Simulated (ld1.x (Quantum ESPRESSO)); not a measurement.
**Pseudopotential generation for neodymium: TM, PBEsol**

Do these settings give a usable potential? It is generated, then checked for transferability, scattering, ghosts and hardness.

Method: ld1.x (Quantum ESPRESSO) 7.5, PBEsol, scalar-relativistic.

**1. The design**

The settings as typed:

```
element                 : neodymium (Nd, Z = 60)
type                    : norm-conserving Troullier–Martins (Kleinman–Bylander form)
frozen core             : [Xe]
valence charge          : 6
reference configuration : 4f4 5d0 6s2 6p0
partial waves           : 6s (bound): rc 3.70 bohr; 6p (bound, empty): rc 4.20 bohr; 4f (bound): rc 1.65 bohr; 5d (bound, empty): rc 2.15 bohr
local potential         : the d channel
core correction         : Bessel-smoothed model core inside 1.20 bohr
```

**2. Generation**

Input file Nd.in:

```
 &input
   title='Nd', zed=60., rel=1, dft='PBESOL', iswitch=3,
   config='[Xe] 4f4 5d0 6s2 6p0',
   nld=4, rlderiv=4.55, eminld=-2.0, emaxld=5.0, deld=0.02
 /
 &inputp
   pseudotype=2, tm=.true., lloc=2,
   nlcc=.true., new_core_ps=.true., rcore=1.20,
   file_pseudopw='Nd.UPF', file_wfcaegen='ae.wfc', file_wfcncgen='nc.wfc', file_beta='beta', file_chi='chi'
 /
4
6S  1  0   2.00   0.00  3.70  3.70  0.0
6P  2  1   0.00   0.00  4.20  4.20  0.0
4F  4  3   4.00   0.00  1.65  1.65  0.0
5D  3  2   0.00   0.00  2.15  2.15  0.0
 &test
   configts(1)='4f4 5d0 6s2 6p0'
 /
```

Launch:

```
$ ld1.x < Nd.in > Nd.out
```

The output, Nd.out (without the banner and most projector matrices):

```text
     Program LD1 v.7.5
     --------------------------- All-electron run ----------------------------

     Nd
     scalar relativistic calculation

     atomic number is 60.00
     dft =PBESOL   lsd =0 sic =0 latt =0  beta=0.20 tr2=1.0E-14
     Exchange-correlation= PBESOL
                           (   1   4  10   8   0   0   0)
     mesh =1257 r(mesh) = 100.04854 a.u. xmin = -7.00 dx = 0.01250
     1 Ry =  13.60569312 eV, c = 137.03599908

     n l     nl                  e(Ry)          e(Ha)          e(eV)
     1 0     1S 1( 2.00)     -3188.7072     -1594.3536    -43384.5722
     2 0     2S 1( 2.00)      -515.7742      -257.8871     -7017.4660
     2 1     2P 1( 6.00)      -461.1226      -230.5613     -6273.8919
     3 0     3S 1( 2.00)      -111.8826       -55.9413     -1522.2398
     3 1     3P 1( 6.00)       -94.6497       -47.3249     -1287.7753
     4 0     4S 1( 2.00)       -22.2330       -11.1165      -302.4951
     4 1     4P 1( 6.00)       -16.5884        -8.2942      -225.6970
     3 2     3D 1(10.00)       -70.7331       -35.3665      -962.3723
     5 0     5S 1( 2.00)        -2.9759        -1.4879       -40.4886
     5 1     5P 1( 6.00)        -1.6241        -0.8120       -22.0968
     4 2     4D 1(10.00)        -8.5677        -4.2839      -116.5699
     4 3     4F 1( 4.00)        -0.1313        -0.0656        -1.7861
     5 2     5D 1( 0.00)        -0.1420        -0.0710        -1.9323
     6 0     6S 1( 2.00)        -0.2587        -0.1294        -3.5199
     6 1     6P 1( 0.00)        -0.0894        -0.0447        -1.2164

     final scf error:  3.2E-15 reached in  36 iterations

     Etot =  -19240.940559 Ry,   -9620.470279 Ha, -261786.332642 eV

     Ekin =   20478.088170 Ry,   10239.044085 Ha,  278618.583385 eV
     Encl =  -46739.732099 Ry,  -23369.866050 Ha, -635926.451591 eV
     Eh   =    7457.887159 Ry,    3728.943579 Ha,  101469.724029 eV
     Exc  =    -437.183789 Ry,    -218.591894 Ha,   -5948.188465 eV

     normalization and overlap integrals

     s(1S/1S) =  1.000000  <r> =   0.0236  <r2> =    0.0008  r(max) =   0.0151
     s(2S/2S) =  1.000000  <r> =   0.1010  <r2> =    0.0120  r(max) =   0.0857
     s(2P/2P) =  1.000000  <r> =   0.0888  <r2> =    0.0096  r(max) =   0.0693
     s(3S/3S) =  1.000000  <r> =   0.2664  <r2> =    0.0811  r(max) =   0.2449
     s(3P/3P) =  1.000000  <r> =   0.2646  <r2> =    0.0811  r(max) =   0.2389
     s(4S/4S) =  1.000000  <r> =   0.6074  <r2> =    0.4164  r(max) =   0.5659
     s(4P/4P) =  1.000000  <r> =   0.6433  <r2> =    0.4707  r(max) =   0.5875
     s(3D/3D) =  1.000000  <r> =   0.2418  <r2> =    0.0688  r(max) =   0.1956
     s(5S/5S) =  1.000000  <r> =   1.4723  <r2> =    2.4392  r(max) =   1.3240
     s(5P/5P) =  1.000000  <r> =   1.7290  <r2> =    3.4006  r(max) =   1.5003
     s(4D/4D) =  1.000000  <r> =   0.7073  <r2> =    0.5807  r(max) =   0.6176
     s(4F/4F) =  1.000001  <r> =   1.1288  <r2> =    1.8389  r(max) =   0.6657
     s(5D/5D) =  1.000000  <r> =   3.3084  <r2> =   13.6163  r(max) =   2.2382
     s(6S/6S) =  1.000000  <r> =   4.4142  <r2> =   22.0900  r(max) =   3.7835
     s(6P/6P) =  1.000000  <r> =   6.0693  <r2> =   42.3072  r(max) =   5.0438

     ------------------------ End of All-electron run ------------------------

     --------------------- Generating NC pseudopotential ---------------------

      Generating local pot.: lloc=2, matching radius rcloc =   2.1500

      Computing core charge for nlcc:

       r > 1.21 : true rho core
      Core charge pseudized with two Bessel functions
      Integrated core pseudo-charge :  17.60

      Wfc   6S  rcut= 3.690  Using Troullier-Martins method

      Wfc   6P  rcut= 4.181  Using Troullier-Martins method

      Wfc   4F  rcut= 1.658  Using Troullier-Martins method

     ------------------- End of pseudopotential generation -------------------

     [... the all-electron block is printed once more ...]


     Computing logarithmic derivative in   4.53545
     Computing logarithmic derivative in   4.53545
     Computing the partial wave expansion
     R is outside the sphere for l=    0 j= 0.00
     R is outside the sphere for l=    1 j= 0.00
       no projector for channel:   2
     R is outside the sphere for l=    3 j= 0.00

     ---------------------- Testing the pseudopotential ----------------------

     Nd
     scalar relativistic calculation

     atomic number is 60.00   valence charge is  6.00
     dft =PBESOL   lsd =0 sic =0 latt =0  beta=0.20 tr2=1.0E-14
     mesh =1257 r(mesh) = 100.04854 xmin = -7.00 dx = 0.01250

     n l     nl             e AE (Ry)        e PS (Ry)    De AE-PS (Ry)
     4 3     4F   1( 4.00)       -0.13127       -0.13127       -0.00000
     3 2     5D   1( 0.00)       -0.14202       -0.14202       -0.00000
     1 0     6S   1( 2.00)       -0.25871       -0.25871        0.00000
     2 1     6P   1( 0.00)       -0.08940       -0.08940       -0.00000

     eps = 8.7E-15  iter =  6

     Etot =  -19240.940559 Ry,   -9620.470279 Ha, -261786.332642 eV
     Etotps =   -45.627503 Ry,     -22.813751 Ha,    -620.793800 eV

     Ekin =      74.217056 Ry,      37.108528 Ha,    1009.774488 eV
     Encl =     -45.456187 Ry,     -22.728094 Ha,    -618.462934 eV
     Ehrt =      17.639710 Ry,       8.819855 Ha,     240.000481 eV
     Ecxc =     -36.367943 Ry,     -18.183971 Ha,    -494.811070 eV
     (Ecc =     -27.387654 Ry,     -13.693827 Ha,    -372.628014 eV)
     Epseu=     -55.660139 Ry,     -27.830069 Ha,    -757.294765 eV

     ---------------------- End of pseudopotential test ----------------------
```

Run time: 2.3 s. Hardware: 1 thread of Neoverse-V1, shared host. (Generation and the later configuration tests together.)

All-electron and pseudo partial waves u(r) = r·R(r), from the program's wave files:

```
r (bohr)    6s AE   6s PS   4f AE   4f PS
   0.210  -0.1020  0.0108  0.2930  0.0381
   0.420   0.1369  0.0224  0.7860  0.3911
   0.630   0.0684  0.0358  0.9501  0.9321
   0.840  -0.1276  0.0519  0.9073  1.0894
   1.050  -0.2367  0.0718  0.7984  0.9079
   1.260  -0.2361  0.0968  0.6826  0.7068
   1.470  -0.1620  0.1280  0.5776  0.5786
   1.680  -0.0522  0.1662  0.4874  0.4874
   1.890   0.0664  0.2116  0.4117  0.4117
   2.100   0.1783  0.2631  0.3487  0.3487
   2.310   0.2757  0.3183  0.2967  0.2967
   2.520   0.3560  0.3736  0.2537  0.2537
   2.730   0.4192  0.4247  0.2182  0.2182
   2.940   0.4669  0.4679  0.1888  0.1888
   3.150   0.5008  0.5009  0.1645  0.1645
   3.360   0.5232  0.5231  0.1442  0.1442
   3.570   0.5355  0.5355  0.1271  0.1271
   3.780   0.5394  0.5394  0.1125  0.1125
   3.990   0.5362  0.5362  0.1001  0.1001
   4.200   0.5272  0.5272  0.0893  0.0893
   4.410   0.5135  0.5135  0.0799  0.0799
   4.620   0.4962  0.4962  0.0717  0.0717
   4.830   0.4759  0.4759  0.0644  0.0644
   5.040   0.4536  0.4536  0.0580  0.0580
   5.250   0.4298  0.4298  0.0522  0.0522
   5.460   0.4052  0.4052  0.0471  0.0471
```

**3. Testing the new file in other configurations**

Input file Nd.test.in:

```
 &input
   title='Nd', zed=60., rel=1, dft='PBESOL', iswitch=2,
   config='[Xe] 4f4 5d0 6s2 6p0'
 /
 &test
   file_pseudo='Nd.UPF', nconf=8,
   configts(1)='4f4 5d0 6s2 6p0',
   configts(2)='4f4 5d0 6s1 6p0',
   configts(3)='4f4 5d0 6s0 6p0',
   configts(4)='4f3 5d0 6s0 6p0',
   configts(5)='4f4 5d1 6s1 6p0',
   configts(6)='4f4 5d0.5 6s1.5 6p0',
   configts(7)='4f4 5d0 6s1 6p1',
   configts(8)='4f2 5d0 6s0 6p0'
 /
```

Launch:

```
$ ld1.x < Nd.test.in > Nd.test.out
```

Nd.test.out, the pseudopotential blocks, each with the warnings that came before it:

```text
     ---------------------- Testing the pseudopotential ----------------------

     Nd
     scalar relativistic calculation

     atomic number is 60.00   valence charge is  6.00
     dft =PBESOL   lsd =0 sic =0 latt =0  beta=0.20 tr2=1.0E-14
     mesh =1257 r(mesh) = 100.04854 xmin = -7.00 dx = 0.01250

     n l     nl             e AE (Ry)        e PS (Ry)    De AE-PS (Ry)
     4 3     4F   1( 4.00)       -0.13127       -0.13127       -0.00000
     3 2     5D   1( 0.00)       -0.14202       -0.14202       -0.00000
     1 0     6S   1( 2.00)       -0.25871       -0.25871        0.00000
     2 1     6P   1( 0.00)       -0.08940       -0.08940       -0.00000

     eps = 5.0E-15  iter =  7

     Etot =  -19240.940559 Ry,   -9620.470279 Ha, -261786.332642 eV
     Etotps =   -45.627503 Ry,     -22.813751 Ha,    -620.793801 eV

     Ekin =      74.217056 Ry,      37.108528 Ha,    1009.774490 eV
     Encl =     -45.456187 Ry,     -22.728094 Ha,    -618.462933 eV
     Ehrt =      17.639710 Ry,       8.819855 Ha,     240.000481 eV
     Ecxc =     -36.367943 Ry,     -18.183971 Ha,    -494.811070 eV
     (Ecc =     -27.387654 Ry,     -13.693827 Ha,    -372.628014 eV)
     Epseu=     -55.660139 Ry,     -27.830069 Ha,    -757.294768 eV

     ---------------------- End of pseudopotential test ----------------------

     Warning: n=2, l=1 expected 0 nodes, found 1
     ---------------------- Testing the pseudopotential ----------------------

     Nd
     [...]
     n l     nl             e AE (Ry)        e PS (Ry)    De AE-PS (Ry)
     4 3     4F   1( 4.00)       -0.56565       -0.56476       -0.00088
     3 2     5D   1( 0.00)       -0.53851       -0.54032        0.00181
     1 0     6S   1( 1.00)       -0.60250       -0.60412        0.00162
     2 1     6P   1( 0.00)       -0.38282       -0.38282        0.00000

     eps = 9.1E-15  iter =  8

     Etot =  -19240.513031 Ry,   -9620.256516 Ha, -261780.515835 eV
     Etotps =   -45.199255 Ry,     -22.599627 Ha,    -614.967192 eV
     dEtot_ae =       0.427527 Ry
     dEtot_ps =       0.428248 Ry,   Delta E=      -0.000720 Ry

     [...]
     ---------------------- End of pseudopotential test ----------------------

     Warning: n=1, l=0 expected 0 nodes, found 1
     ---------------------- Testing the pseudopotential ----------------------

     Nd
     [...]
     n l     nl             e AE (Ry)        e PS (Ry)    De AE-PS (Ry)
     4 3     4F   1( 4.00)       -1.07310       -1.07734        0.00425
     3 2     5D   1( 0.00)       -0.99284       -1.00274        0.00990  !
     1 0     6S   1( 0.00)       -0.97246       -1.01333        0.04087  !
     2 1     6P   1( 0.00)       -0.69662       -0.69662        0.00000

     eps = 7.0E-15  iter =  5

     Etot =  -19239.727324 Ry,   -9619.863662 Ha, -261769.825735 eV
     Etotps =   -44.408813 Ry,     -22.204407 Ha,    -604.212687 eV
     dEtot_ae =       1.213235 Ry
     dEtot_ps =       1.218689 Ry,   Delta E=      -0.005454 Ry

     [...]
     ---------------------- End of pseudopotential test ----------------------

     Warning: n=4, l=3 expected 0 nodes, found 1
     ---------------------- Testing the pseudopotential ----------------------

     Nd
     [...]
     n l     nl             e AE (Ry)        e PS (Ry)    De AE-PS (Ry)
     4 3     4F   1( 3.00)       -2.26620       -2.49652        0.23031  !
     3 2     5D   1( 0.00)       -1.76973       -1.86430        0.09457  !
     1 0     6S   1( 0.00)       -1.55530       -1.55530        0.00000
     2 1     6P   1( 0.00)       -1.19944       -1.19944        0.00000

     eps = 1.3E-15  iter =  7

     Etot =  -19238.074418 Ry,   -9619.037209 Ha, -261747.336810 eV
     Etotps =   -42.649646 Ry,     -21.324823 Ha,    -580.277993 eV
     dEtot_ae =       2.866141 Ry
     dEtot_ps =       2.977857 Ry,   Delta E=      -0.111716 Ry

     [...]
     ---------------------- End of pseudopotential test ----------------------

     ---------------------- Testing the pseudopotential ----------------------

     Nd
     [...]
     n l     nl             e AE (Ry)        e PS (Ry)    De AE-PS (Ry)
     4 3     4F   1( 4.00)       -0.05203       -0.03839       -0.01364  !
     3 2     5D   1( 1.00)       -0.09459       -0.09367       -0.00092
     1 0     6S   1( 1.00)       -0.22818       -0.23012        0.00194
     2 1     6P   1( 0.00)       -0.07473       -0.07473        0.00000

     eps = 6.5E-15  iter = 14

     Etot =  -19240.814563 Ry,   -9620.407282 Ha, -261784.618381 eV
     Etotps =   -45.499662 Ry,     -22.749831 Ha,    -619.054445 eV
     dEtot_ae =       0.125996 Ry
     dEtot_ps =       0.127840 Ry,   Delta E=      -0.001844 Ry

     [...]
     ---------------------- End of pseudopotential test ----------------------

     ---------------------- Testing the pseudopotential ----------------------

     Nd
     [...]
     n l     nl             e AE (Ry)        e PS (Ry)    De AE-PS (Ry)
     4 3     4F   1( 4.00)       -0.08694       -0.07770       -0.00924  !
     3 2     5D   1( 0.50)       -0.11530       -0.11388       -0.00142
     1 0     6S   1( 1.50)       -0.24178       -0.24236        0.00057
     2 1     6P   1( 0.00)       -0.08086       -0.08086        0.00000

     eps = 6.4E-15  iter = 11

     Etot =  -19240.879667 Ry,   -9620.439834 Ha, -261785.504171 eV
     Etotps =   -45.566036 Ry,     -22.783018 Ha,    -619.957496 eV
     dEtot_ae =       0.060891 Ry
     dEtot_ps =       0.061467 Ry,   Delta E=      -0.000576 Ry

     [...]
     ---------------------- End of pseudopotential test ----------------------

     BEWARE! Errors in PS-KS equations
     ---------------------- Testing the pseudopotential ----------------------

     Nd
     [...]
     n l     nl             e AE (Ry)        e PS (Ry)    De AE-PS (Ry)
     4 3     4F   1( 4.00)       -0.21861       -0.56476        0.34616  !
     3 2     5D   1( 0.00)       -0.20897       -0.15246       -0.05651  !
     1 0     6S   1( 1.00)       -0.30684       -0.60412        0.29728  !
     2 1     6P   1( 1.00)       -0.13074       -0.13074        0.00000

     eps = 9.2E-15  iter = 34

     Etot =  -19240.767931 Ry,   -9620.383965 Ha, -261783.983914 eV
     Etotps =   -45.329996 Ry,     -22.664998 Ha,    -616.746012 eV
     dEtot_ae =       0.172628 Ry
     dEtot_ps =       0.297507 Ry,   Delta E=      -0.124879 Ry

     [...]
     ---------------------- End of pseudopotential test ----------------------

     ---------------------- Testing the pseudopotential ----------------------

     Nd
     [...]
     n l     nl             e AE (Ry)        e PS (Ry)    De AE-PS (Ry)
     4 3     4F   1( 2.00)       -3.66198       -4.15963        0.49765  !
     3 2     5D   1( 0.00)       -2.65800       -2.87233        0.21432  !
     1 0     6S   1( 0.00)       -2.21502       -2.21502        0.00000
     2 1     6P   1( 0.00)       -1.78549       -1.78549        0.00000

     eps = 3.1E-20  iter =  7

     Etot =  -19235.121848 Ry,   -9617.560924 Ha, -261707.165046 eV
     Etotps =   -39.336086 Ry,     -19.668043 Ha,    -535.194710 eV
     dEtot_ae =       5.818711 Ry
     dEtot_ps =       6.291417 Ry,   Delta E=      -0.472706 Ry

     [...]
     ---------------------- End of pseudopotential test ----------------------
```

1 test gave no usable energy difference (4f4 5d0 6s1 6p1).

The tests as a table, with energies relative to 4f4 5d0 6s2 6p0. A star marks tests that logged a warning.

| valence configuration | charge | ΔE all-electron (eV) | error AE − PS (meV) |
| --- | --- | --- | --- |
| 4f4 5d0 6s1 6p0 * | +1 | 5.817 | -9.8 |
| 4f4 5d0 6s0 6p0 * | +2 | 16.507 | -74 |
| 4f3 5d0 6s0 6p0 * | +3 | 38.996 | -1520 |
| 4f4 5d1 6s1 6p0 | 0 | 1.714 | -25 |
| 4f4 5d0.5 6s1.5 6p0 | 0 | 0.828 | -7.8 |
| 4f2 5d0 6s0 6p0 | +4 | 79.168 | -6431 |

**4. Scattering by logarithmic derivatives**

Taken from the files of the generation run. The phase is arctan(r·u′/u) with u = r·R, unwrapped, with energies in Ry. A pole is an energy at which the radial function vanishes at the test radius. The pseudo phase is shifted by a multiple of π to meet the all-electron one at the reference energy. Levels narrower than the energy grid can be missing from the poles. Where the grid stepped over a known ghost or core level, its pole and its step of π were put in at the level's energy. The last column is the largest difference on the grid between −1 and +1 Ry.

| channel | radius (bohr) | reference (Ry) | poles AE | poles PS | window around the reference with phases within 0.05 rad (Ry) | largest difference near zero (rad) |
| --- | --- | --- | --- | --- | --- | --- |
| s | 4.54 | -0.26 | 0.29, 3.17 | -1.43, 0.29, 2.50 | -1.4 to 1.0 | 0.025 |
| p | 4.54 | -0.09 | -1.61, 0.86, 3.93 | -0.13, 0.92, 3.55 | -0.1 to 2.0 | 3.132 |
| d | 4.54 | -0.14 | 0.02, 2.00 | 0.02, 1.98 | below 3.2 | 0.017 |
| f | 4.54 | -0.13 | -0.13, 1.46, 3.81 | -0.13, 1.51, 4.17 | below 0.6 | 0.058 |

Phases (rad) along the scan:

```
E (Ry)    p AE    p PS    d AE    d PS
 -2.00   1.397   1.401   1.411   1.411
 -1.52  -1.745   1.371   1.386   1.386
 -1.04  -1.815   1.317   1.341   1.341
 -0.56  -1.944   1.186   1.222   1.222
 -0.08  -2.761  -2.761  -1.325  -1.325
  0.40  -4.495  -4.470  -1.892  -1.893
  0.88  -4.716  -4.701  -3.490  -3.507
  1.36  -4.834  -4.821  -4.529  -4.532
  1.84  -5.049  -5.050  -4.683  -4.685
  2.32  -6.895  -7.220  -4.767  -4.771
  2.80  -7.659  -7.721  -4.868  -4.879
  3.28  -7.780  -7.820  -5.228  -5.338
  3.76  -7.838  -7.877  -7.434  -7.509
  4.24  -7.880  -7.936  -7.723  -7.740
  4.72  -7.926  -8.049  -7.802  -7.812
```

**5. Cutoff and ghost test in a Bessel basis**

This step uses the generator's waves and projectors in a separate script. Basis: spherical Bessel functions vanishing at 20 bohr, q² up to the cutoff; potential fixed at the reference.

All-electron valence levels (Ry): 6s -0.2587, 6p -0.0894, 4f -0.1313, 5d -0.1420. The lowest levels of each channel (Ry) by cutoff; the last column sums, over occupied levels, occupation times the distance from the level at 400 Ry. A positive value at high cutoff is not a bound level.

```
cutoff (Ry)     s #1     s #2     p #1     p #2     f #1     d #1  Σ f·Δε (mRy)
          8  -1.3916  -0.2586  -0.0893  -0.0456   0.0912  -0.1241         890.2
         18  -1.4361  -0.2587  -0.1266  -0.0893   0.0912  -0.1419         890.0
         30  -1.4368  -0.2587  -0.1270  -0.0893   0.0912  -0.1420         889.9
         50  -1.4368  -0.2587  -0.1271  -0.0893   0.0912  -0.1420         889.8
         70  -1.4368  -0.2587  -0.1271  -0.0893   0.0910  -0.1420         889.3
        110  -1.4368  -0.2587  -0.1271  -0.0893  -0.1095  -0.1420          87.0
        140  -1.4368  -0.2587  -0.1271  -0.0893  -0.1302  -0.1420           4.2
        160  -1.4368  -0.2587  -0.1271  -0.0893  -0.1310  -0.1420           1.2
        200  -1.4368  -0.2587  -0.1271  -0.0893  -0.1311  -0.1420           0.7
        260  -1.4368  -0.2587  -0.1271  -0.0893  -0.1313  -0.1420           0.0
        400  -1.4368  -0.2587  -0.1271  -0.0893  -0.1313  -0.1420           0.0
```

The sum stays within 10 mRy from 140 Ry and within 1 mRy from 200 Ry. The sum leaves out empty levels, which can need more. Ghost test: ghost states, bound below the all-electron valence or empty levels of the same l: s at -19.5 eV, p at -1.73 eV.

**6. Results**

| quantity | value |
| --- | --- |
| cutoffs for 10 and 1 mRy, occupied levels | 140 Ry and 200 Ry |
| bound ghosts | s at -19.55 eV, p at -1.73 eV |
| largest test error (AE − PS) | -6431 meV, for 4f2 5d0 6s0 6p0 (1 test unsolved) |
| largest phase difference near zero energy, channels read | 3.132 rad |

**Reading.** A bound ghost (s, p) makes it unfit for use: electrons can fall into a state that the atom doesn't have. By total energies transferability is poor: the largest error is 6431 meV on 79.2 eV, for 4f2 5d0 6s0 6p0. That test lies far up in energy; among those under 40 eV, nearer to bonding, the largest error is 1520 meV. Of the tests 1 gave no usable energy difference, which is a warning in itself. The potential is very hard: the looser tolerance needs 140 Ry. The slowest occupied level is 4f: taken alone it needs 160 Ry to come within 1 mRy, against 6 Ry or less for 6s. Of the channels read, p scatters worst near zero energy, by up to 3.13 rad. A step near π is an extra or missing state, not a misfit of shape. The pseudo curves have poles with no partner nearby in the atom's: s at -1.43 Ry, p at -0.13 Ry. All of this concerns the isolated atom, not yet a solid.
